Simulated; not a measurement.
# ThTe2 (CdCl2 type): other levels of theory at one geometry

Task: rerun one cell of ThTe2 (CdCl2 type) with changes to the functional and spin–orbit coupling, and weigh what each level gives against its time. This structure was made by substitution into a known type, so it needn't be the compound's stable form.

Program: an electronic-structure code. Level of theory: DFT at several levels, plane waves, PAW. These are calculated values, not measurements.

8 further runs of the same task are left out: 8 set aside as unsound or not needed.

## Step 1: The structure to begin with

Symmetry: R-3m, No. 166, trigonal system. The conventional cell has a = 4.538 Å, b = 4.538 Å, c = 25.963 Å, α = 90.00°, β = 90.00°, γ = 120.00°. Th (site symmetry -3m) has 6 Te at 3.15 Å as nearest neighbours. Around Te (site symmetry 3m) lie 3 Th at 3.15 Å.

Structure file:

```cif
data_structure
_symmetry_space_group_name_H-M 'P 1'
_symmetry_Int_Tables_number 1
_cell_length_a 9.0420
_cell_length_b 9.0420
_cell_length_c 9.0420
_cell_angle_alpha 29.063
_cell_angle_beta 29.063
_cell_angle_gamma 29.063
_cell_volume 154.31
loop_
_atom_site_label
_atom_site_type_symbol
_atom_site_fract_x
_atom_site_fract_y
_atom_site_fract_z
_atom_site_occupancy
Th1 Th 0.00000 0.00000 0.00000 1
Te1 Te 0.26596 0.26596 0.26596 1
Te2 Te 0.73404 0.73404 0.73404 1
```

This cell comes from an earlier session at PBE: 51.437 Å³/atom at -0.02 GPa, on a 6×6×6 mesh, gap on the mesh 1.75 eV.

Levels to run: PBE+SOC; r²SCAN; PBEsol; LDA; HSE06. Hardware: 2 threads of Intel Xeon 6975P-C (Granite Rapids), shared host.

## Step 2: PBE+SOC

input.yaml

```yaml
crystal:
  lattice:
    - [2.2687635532, 1.3098712482, 8.654209512]
    - [-2.2687635532, 1.3098712482, 8.654209512]
    - [0.0, -2.6197424964, 8.654209512]
  atoms:
    - { symbol: Th, position: [0.0, 0.0, 0.0] }
    - { symbol: Te, position: [0.265962744, 0.265962744, 0.265962744] }
    - { symbol: Te, position: [0.734037256, 0.734037256, 0.734037256] }
basis:
  ecutwfc: 420
  ecutrho_ratio: 4
kpoints:
  mp_grid: { grid: [6, 6, 6] }
hamiltonian:
  xc: pbe
scf:
  occupations: { method: gaussian, width: 0.05 }
output:
  forces: true
  stress: true
  eigenvalues: true
  populations: true
  hubbard: { sites: [{ species: Th, l: f }] }
  dos: { projected: true, de: 0.02 }
  write_density: true
  write_potential: true
  elf: true
  volumetric_format: npy
magnetization:
  noncollinear: true
  spin_orbit: true
```

Launch:

```sh
dft run input.yaml --threads 2 --pin off --max-ram 3072MiB --backend cpu --events-out ev --progress --plain --runs-dir out
```

The program printed:

```text
Warning: RAYON_NUM_THREADS=2 ignored (pool sized by the plan → 2); use --threads N
basis.fft_grid_basis auto: the FFT boxes are laid along the combinations [[1, -1, 0], [0, 1, 0], [0, -1, 1]] of the cell's own vectors, 4.538, 9.042 and 4.538 Å long. The dense box has 32×64×32 points. Along the cell's own vectors, as sized, it would have 64×64×64, 4.00 times as many. Of the 12 symmetry operations that the crystal satisfies within crystal.symmetry.tolerance (time reversal apart; of a slab, those that keep its plane) the dense box along the cell's own vectors carries 12, and the one as laid loses 8 of those. basis.fft_grid_basis: typed keeps the cell's own vectors: state it where this run's energies or levels are differenced outside the engine with another run's, or held beside a run that keeps those vectors. Those combinations have planes normal to reciprocal vector 3, as the cell's own vectors have. Each planar average written beside output.write_density, output.write_potential has a row for each plane of the box: 32. The volumetric files lie along those combinations, not along the cell's own vectors: a cube or XSF file states them, and fields.json those of NumPy files.
Th: projections on atomic orbitals take those of the free atom [Xe 4f14 5d10] 5f0 6s2 6p6 6d2 7s2, of charge +0.00 (hamiltonian.pseudopotentials.projection_atoms); the dataset's partial waves leave at most 4.1e-5 of an orbital's norm unspanned inside its sphere
Engine: dft, x86_64-unknown-linux-gnu
Pseudopotentials: kind: paw_fr
Pseudopotential: Th, paw_fr, valence charge 12, recommended cutoff 420 eV (normal), Th.paw#standard-fr
Pseudopotential: Te, paw_fr, valence charge 16, recommended cutoff 420 eV (normal), Te.paw#standard-fr
Functional definition: PBE
  parameter kappa = 0.804
  parameter beta = 0.06672455060314922
  exchange = pbe_x(kappa = kappa, mu = beta*pi^2/3)
  correlation = pbe_c(beta = beta)
non-collinear run that drives no moment, with spin-orbit: no starting moment large enough to seed its density (crystal.atoms[].spin), no starting occupations that ask for one, no magnetisation constraint and no magnetic field, so the semilocal B_xc is pinned to zero
Crystal: 3 atoms, lattice volume = 154.311 Å³
Basis set: ecut = 420 eV, 3023 PW (Γ), FFT grids on a1−a2, a2, −a2+a3, exchange–correlation on 64×128×64 points (8 copies of the dense FFT grid, shifted against one another)
Bands: 54, of which v1, the nominal top of the filled ones, is band 44 counted from 1 (43 counted from 0)
Symmetry: 12 space group operations + 12 with time reversal
Magnetic group: BNS 166.98 (UNI 1328), of the structure as read, at distance tolerance 5.4e-5 Å
k-points: 32 of 216
Projection manifold: j_resolved (fully-relativistic pseudo-atomic orbitals)
Non-local potential: Th, projectors of the file, l = 0: 3, l = 1: 4, l = 2: 4, l = 3: 6
Non-local potential: Te, projectors of the file, l = 0: 2, l = 1: 4, l = 2: 4, l = 3: 4
PAW form: soft (Blöchl's): semilocal exchange-correlation on the pseudo side does not see the compensation charge
PAW one-centre angular grid: Th, 590 points (default); XC on 64 Gauss nodes
PAW one-centre angular grid: Te, 590 points (default); XC on 64 Gauss nodes
Initial density: superposition of atomic densities (chi_scale 0.1, normalization cell, long waves kept (reshape's long-wave potential 0.11 eV rms))
Initial wavefunctions: pseudopotential atomic-orbital guess
Functional: x = pbe(κ = 0.804, μ = 0.2195149727645171), c = pbe(β = 0.06672455060314922)
SCF iter   1: F=—  HF=-27276.919632 eV  |F-HF|=—  |Δ(HF+E_count)|=         —  Δρ=3.19e-2  dr2=7.54e0  dr2_m=0.00e0 (ungated)  ethr=3.10e-3  |M|=0.00e0 ∫|m|=0.00e0 μB  |m|>n=0.0e0 m-floor=0.0e0 τ_xc=0.0e0  β_m=0.30  ⟨swp⟩=5.2  Hψ=3956  notcnv=0
preconditioner: auto → Resta (q_TF=auto, 2.213 Å⁻¹)  ε∞=6.8  [insulator: Δε(μ)=1.206 eV  Ē_g=4.944 eV  σ=0.050 eV  W_gap=1.00  n_scr=30 (ndim 8)  ℏωp=12.0 eV  f_vac=0.238  D(μ)=0.00/eV (n_scr^D=0)  ε∞_Penn≈6.8]
spin=Noncollinear: Resta preconditioning applied to the charge; magnetization (m_x, m_y, m_z) channels mix plain (no charge-response kernel on spin).
SCF iter   2: F=—  HF=-27276.051219 eV  |F-HF|=—  |Δ(HF+E_count)|=   8.68e-1  Δρ=1.67e-2  dr2=1.61e0  dr2_m=0.00e0 (ungated)  ethr=3.10e-3  |M|=0.00e0 ∫|m|=0.00e0 μB  |m|>n=0.0e0 m-floor=0.0e0 τ_xc=0.0e0  β_m=0.40  ⟨swp⟩=3.0  Hψ=1388  notcnv=0  defer=148
SCF iter   3: F=—  HF=-27275.827075 eV  |F-HF|=—  |Δ(HF+E_count)|=   2.24e-1  Δρ=8.72e-3  dr2=3.01e-1  dr2_m=0.00e0 (ungated)  ethr=3.10e-3  |M|=0.00e0 ∫|m|=0.00e0 μB  |m|>n=0.0e0 m-floor=0.0e0 τ_xc=0.0e0  β_m=0.58  ⟨swp⟩=2.0  Hψ=1050  notcnv=0  defer=148
SCF iter   4: F=—  HF=-27275.774799 eV  |F-HF|=—  |Δ(HF+E_count)|=   5.23e-2  Δρ=2.40e-3  dr2=2.48e-2  dr2_m=0.00e0 (ungated)  ethr=6.84e-4  |M|=0.00e0 ∫|m|=0.00e0 μB  |m|>n=0.0e0 m-floor=0.0e0 τ_xc=0.0e0  β_m=0.75  ⟨swp⟩=2.5  Hψ=1085  notcnv=0  defer=148
SCF iter   5: F=—  HF=-27275.774426 eV  |F-HF|=—  |Δ(HF+E_count)|=   3.73e-4  Δρ=8.38e-4  dr2=4.17e-3  dr2_m=0.00e0 (ungated)  ethr=5.64e-5  |M|=0.00e0 ∫|m|=0.00e0 μB  |m|>n=0.0e0 m-floor=0.0e0 τ_xc=0.0e0  β_m=0.87  ⟨swp⟩=2.0  Hψ=1132  notcnv=0  defer=148
SCF iter   6: F=—  HF=-27275.776435 eV  |F-HF|=—  |Δ(HF+E_count)|=   2.01e-3  Δρ=4.10e-4  dr2=8.36e-4  dr2_m=0.00e0 (ungated)  ethr=9.47e-6  |M|=0.00e0 ∫|m|=0.00e0 μB  |m|>n=0.0e0 m-floor=0.0e0 τ_xc=0.0e0  β_m=0.94  ⟨swp⟩=2.0  Hψ=1046  notcnv=0  defer=148
SCF iter   7: F=—  HF=-27275.777056 eV  |F-HF|=—  |Δ(HF+E_count)|=   6.20e-4  Δρ=8.62e-5  dr2=2.43e-5  dr2_m=0.00e0 (ungated)  ethr=1.90e-6  |M|=0.00e0 ∫|m|=0.00e0 μB  |m|>n=0.0e0 m-floor=0.0e0 τ_xc=0.0e0  β_m=0.97  ⟨swp⟩=2.0  Hψ=1015  notcnv=0  defer=148
SCF iter   8: F=—  HF=-27275.777190 eV  |F-HF|=—  |Δ(HF+E_count)|=   1.34e-4  Δρ=4.29e-5  dr2=5.54e-6  dr2_m=0.00e0 (ungated)  ethr=5.52e-8  |M|=0.00e0 ∫|m|=0.00e0 μB  |m|>n=0.0e0 m-floor=0.0e0 τ_xc=0.0e0  β_m=0.97  ⟨swp⟩=2.7  Hψ=1651  notcnv=0  defer=148
SCF iter   9: F=—  HF=-27275.777196 eV  |F-HF|=—  |Δ(HF+E_count)|=   5.92e-6  Δρ=1.44e-5  dr2=5.72e-7  dr2_m=0.00e0 (ungated)  ethr=1.26e-8  |M|=0.00e0 ∫|m|=0.00e0 μB  |m|>n=0.0e0 m-floor=0.0e0 τ_xc=0.0e0  β_m=0.99  ⟨swp⟩=2.0  Hψ=1403  notcnv=0  defer=148
SCF iter  10: F=-27275.777196 eV  HF=-27275.777196 eV  |F-HF|=5.85e-8  |Δ(HF+E_count)|=   7.11e-7  Δρ=5.08e-6  dr2=9.65e-8  dr2_m=0.00e0 (ungated)  ethr=2.27e-10  |M|=0.00e0 ∫|m|=0.00e0 μB  |m|>n=0.0e0 m-floor=0.0e0 τ_xc=0.0e0  ⟨swp⟩=21.8  Hψ=8086  notcnv=0
SCF 1 converged in 10 iterations: F = -27275.777196 eV  dr2 = 9.65e-8
  Residual-converged pass: ⟨swp⟩=3.0  Hψ=1632  notcnv=0  max |occ|·‖R‖ = 6.9e-9 eV (tolerance 1.0e-8 eV)  dr2=9.65e-8  dr2_m=0.00e0 (ungated)  dr2_onsite=1.00e-8  max |Δocc| = 1.7e-114
WARN: The input density's exchange-correlation potential varies sharply where the density is thin. Do not read a vacuum level from v_tot or v_xc, or from such a field of the output density. On a cell that repeats whose density bears no net charge and no dipole along the vacuum's axis use v_es (v_loc + v_h of the components); under efield.dipole_correction with no amplitude use v_es + v_field, which holds any external_charges[].barrier, or the levels of the report's work_function block, which leave it out; under a non-zero efield.amplitude the vacuum is tilted and has no level; on a cell that repeats and bears such a dipole with no correction it is tilted too, and efield.dipole_correction with no amplitude gives each side of its ramp a level where efield: is served; in a cell that repeats whose density bears a net charge (total_charge, or a fill off its count) it is curved and has none; of a slab under crystal.periodic whose density bears no net charge use v_es, which has a level on each side, short of where the two are joined; of another it falls or rises all the way out and has none; of a slab beside external_charges read slab_vacuum_level instead, which it has where they leave it neutral. The grid or the basis barely resolves most such structure, and the values can differ between equally converged runs; as a rule a tighter scf.convergence.dr2_threshold does not remove it. Where the density itself ripples (under the LDA too) a higher basis.ecutwfc lessens it. The files hold the spikes' plane waves up to the density's cutoff. Files: v_tot and the like, and their columns of v_z.tsv (output.write_potential); v_xc and the like, and their columns of v_comp_z.tsv (output.write_potential_components); where files of the output density stand in their place, no point of their own thin density is over the threshold below, and this is of outcome.potential() and, of a run that writes arrays (npy), the arrays of these names. Measured: with its Gaussian average of σ = 0.25 Å subtracted twice, the exchange-correlation potential is over 0.1 eV at 51 of the grid points where the equally averaged density (valence and model cores) is under 1e-3 e/Å³, and 2.07 eV at the most among them, at an averaged density of 8.8e-4 e/Å³. See output.write_potential in the manual, Limitations
SCF converged after 10 iterations
Magnetization: |M| = 0.0000 μB,  M = (+0.0000, +0.0000, +0.0000) μB
Absolute magnetization: 0.0000 μB (∫|m|)
  site 0: m = (+0.0000, +0.0000, +0.0000) μB, |m| = 0.0000 μB  (R = 1.30 Å)
  site 1: m = (+0.0000, +0.0000, +0.0000) μB, |m| = 0.0000 μB  (R = 1.30 Å)
  site 2: m = (+0.0000, +0.0000, +0.0000) μB, |m| = 0.0000 μB  (R = 1.30 Å)
Free energy (F): -27275.777196 eV
Harris-Foulkes:  -27275.777196 eV  (|F-HF|=5.85e-8)
Internal energy: -27275.777196 eV  (E = F + TS)
E sigma→0 (E₀):  -27275.777196 eV
Fermi energy:    5.312871 eV
--- Per-component energies (eV) ---
  E_band       = -744.836395
  E_kinetic    = 587.144050
  E_local      = -5081.615524  (includes V_loc(G=0)·N_el)
  E_nonlocal   = -461.819882
  E_hartree    = 2702.523561
  E_xc         = -637.546568
  E_vxc        = -384.250363  (∫ρ·V_xc dr)
  E_paw        = -21449.592300  (= ΣΔE_a)
  E_vpaw       = -809.341075  (= ΣTr[D̂ρ^β])
  E_aug_tail   = -0.000385  (compensation charges beyond the density's cutoff)
  E_ewald      = -2934.870148
  E_smearing   = -0.000000  (= −TS)
  E_closure    = 0.000000  (closes the sum)
  Σ components = -27275.777196   (vs F -27275.777196, Δ=0.00e0)
--- Forces (eV/Å), atoms counted from 1 ---
  atom   1  Th    -0.00000000     0.00000000     0.00000000
  atom   2  Te    -0.00000000    -0.00000000    -0.01233545
  atom   3  Te     0.00000000     0.00000000     0.01233545
  max |Σ_I F_I| component: 1.73e-18 eV/Å
--- Stress (GPa, compression-positive) ---
       -0.038765       0.000000       0.000000
        0.000000      -0.038765       0.000000
        0.000000       0.000000      -0.017400
  P = ⅓ Tr σ = -0.0316 GPa (-0.316 kbar)
--- Band table (eV; the first three rows and the last of 32) ---
  k-point 0: bands = ["-34.5081", "-34.5081", "-31.5667", "-31.5667", "-31.5664", "-31.5664", "-31.5663", "-31.5663", "-31.5662", "-31.5662", "-30.1062", "-30.1062", "-30.1055", "-30.1055", "-30.1052", "-30.1052", "-30.1049", "-30.1049", "-30.0980", "-30.0980", "-30.0976", "-30.0976", "-18.2585", "-18.2585", "-10.8513", "-10.8513", "-10.5870", "-10.5870", "-5.6064", "-5.6064", "-4.6592", "-4.6592", "1.8214", "1.8214", "2.7008", "2.7008", "2.9437", "2.9437", "3.6318", "3.6318", "4.3113", "4.3113", "4.5421", "4.5421", "6.6538", "6.6538", "6.7145", "6.7145", "6.7597", "6.7597", "7.2338", "7.2338", "7.2592", "7.2592"]
  k-point 1: bands = ["-34.5068", "-34.5068", "-31.5667", "-31.5667", "-31.5664", "-31.5664", "-31.5662", "-31.5662", "-31.5658", "-31.5658", "-30.1059", "-30.1059", "-30.1055", "-30.1055", "-30.1052", "-30.1052", "-30.1045", "-30.1045", "-30.0979", "-30.0979", "-30.0975", "-30.0975", "-18.2674", "-18.2674", "-10.8540", "-10.8540", "-10.6658", "-10.6658", "-5.3881", "-5.3881", "-4.7477", "-4.7477", "2.0428", "2.0428", "2.5894", "2.5894", "2.9434", "2.9434", "3.3541", "3.3541", "4.0951", "4.0951", "4.4371", "4.4371", "6.3424", "6.3424", "6.7382", "6.7382", "6.9864", "6.9864", "7.0328", "7.0328", "7.3513", "7.3513"]
  k-point 2: bands = ["-34.5042", "-34.5042", "-31.5667", "-31.5667", "-31.5663", "-31.5663", "-31.5661", "-31.5661", "-31.5648", "-31.5648", "-30.1058", "-30.1058", "-30.1052", "-30.1052", "-30.1051", "-30.1051", "-30.1036", "-30.1036", "-30.0977", "-30.0977", "-30.0974", "-30.0974", "-18.2852", "-18.2852", "-10.9331", "-10.9331", "-10.7296", "-10.7296", "-5.1185", "-5.1185", "-4.7444", "-4.7444", "1.9172", "1.9172", "2.6262", "2.6262", "2.9755", "2.9755", "3.1805", "3.1805", "3.8075", "3.8075", "4.3055", "4.3055", "6.1690", "6.1690", "6.7275", "6.7275", "6.8459", "6.8459", "7.1476", "7.1476", "7.3811", "7.3811"]
  k-point 31: bands = ["-34.5081", "-34.5081", "-31.5667", "-31.5667", "-31.5664", "-31.5664", "-31.5663", "-31.5663", "-31.5662", "-31.5662", "-30.1062", "-30.1062", "-30.1055", "-30.1055", "-30.1052", "-30.1052", "-30.1049", "-30.1049", "-30.0980", "-30.0980", "-30.0976", "-30.0976", "-18.2585", "-18.2585", "-10.8514", "-10.8514", "-10.5870", "-10.5870", "-5.5963", "-5.5963", "-4.6747", "-4.6747", "1.9423", "1.9423", "2.7130", "2.7130", "2.9465", "2.9465", "3.4775", "3.4775", "4.1996", "4.1996", "4.5362", "4.5362", "6.6604", "6.6604", "6.7178", "6.7178", "6.7410", "6.7410", "7.2252", "7.2252", "7.2319", "7.2319"]
--- Löwdin populations: 3 sites ---
  site symbol       q [e]
     0     Th     11.5885
     1     Te     16.1585
     2     Te     16.1585
  spilling = 0.002150 (of n_electrons = 44.000000)
--- Occupation matrices: 1 shell (Löwdin-built; ε = 2.00e-2, provisional) ---
  Th0 f_5F: site group D3d (-3m)
  Th0 f_5F spinor Tr n = 0.5880  λ = 0.001 0.001 0.025 0.025 0.025 0.025 0.031 0.031 0.048 0.048 0.069 0.069 0.095 0.095  [2× z3 0.60 (A2u 1.00) E1/2u(1.00) | 8× x(x2-3y2) 0.25 (T2u 0.74) E1/2u(0.75) | 2× z(x2-y2) 0.43 (T1u 0.98) E3/2u(1.00) | 2× y(3x2-y2) 0.52 (T1u 0.98) E1/2u(1.00)]
  Tr n, λ and their labels are of the run-group-symmetrised matrices; stabiliser: 24 of 24 elements of G0×{1,Θ} (closed), max defect 3.0e-16 at τ = 4.2e-3
```

Wall time 18 s (2 threads of Intel Xeon 6975P-C (Granite Rapids), shared host); peak memory 1 GiB.

Result: volume 51.437 Å³/atom, pressure -0.03 GPa, gap on the mesh 1.54 eV.

Counts of states by energy window, in eV from the valence-band top:

```
from  to  total  Te 5p  Th 5f  Th 6d
  -7  -6   0.00   0.00   0.00   0.00
  -6  -5   0.00   0.00   0.00   0.00
  -5  -4   0.00   0.00   0.00   0.00
  -4  -3   0.01   0.01   0.00   0.00
  -3  -2   2.68   1.73   0.03   0.50
  -2  -1   5.86   4.15   0.14   1.35
  -1   0   3.45   2.71   0.39   0.24
   0   1   0.00   0.00   0.00   0.00
   1   2   1.99   0.20   0.59   1.08
```

The projection uses the shells of the potentials' files: it has no valence p orbitals on Th, so such weight is missing from the shares.

The shells' filling, with natural orbitals sorted by occupation:

```
         shell     channel  electrons  over 0.8  0.2 to 0.8  under 0.2
Th 5f (atom 1)  both spins       0.59         0           0         14
```

Axes a, b and c in the maps are those of this run's conventional cell (a, b, c = 4.538, 4.538, 25.963 Å).

Density in a lattice plane of the grid's cell (edges 4.54 and 25.96 Å, at 0.000 of the third edge), which holds Th and Te.

Ten even steps from ' ' (0.00 e/Å³) to '@' (8.92 e/Å³):
```
            
            
            
            
@@..      ..
..          
            
            
            
            
            
            
            
..          
@@..      ..
            
            
            
            
  ..      ..
```
Columns run along the first of these edges and rows up along the second, over one cell in 6 and 20 even steps from the bottom left corner. Atoms in the plane (fractional): Th at (0.00, 0.00), Te at (0.00, 0.27), Te at (0.00, 0.73).

ELF in the same plane.

Values, 12 rows by 6 columns:
```
0.03 0.19 0.68 0.72 0.68 0.19
0.02 0.01 0.00 0.00 0.00 0.01
0.05 0.51 0.68 0.06 0.68 0.51
0.54 0.28 0.10 0.27 0.11 0.28
0.02 0.15 0.68 0.76 0.68 0.15
0.00 0.00 0.00 0.00 0.00 0.00
0.02 0.15 0.68 0.76 0.68 0.15
0.54 0.28 0.11 0.27 0.10 0.28
0.05 0.51 0.68 0.06 0.68 0.51
0.02 0.01 0.00 0.00 0.00 0.01
0.03 0.19 0.68 0.72 0.68 0.19
0.04 0.81 0.10 0.18 0.10 0.81
```
Columns run along the first of these edges and rows up along the second, over one cell in 6 and 12 even steps from the bottom left corner. Atoms in the plane (fractional): Th at (0.00, 0.00), Te at (0.00, 0.27), Te at (0.00, 0.73).

Both are smooth fields of the valence electrons: close to the nuclei they are not physical.

The highest ELF values outside the cores: 0.79 beside Te, off the lines to its neighbours, 1.4 Å from Te.

(Part 1 of 4 ends here.)
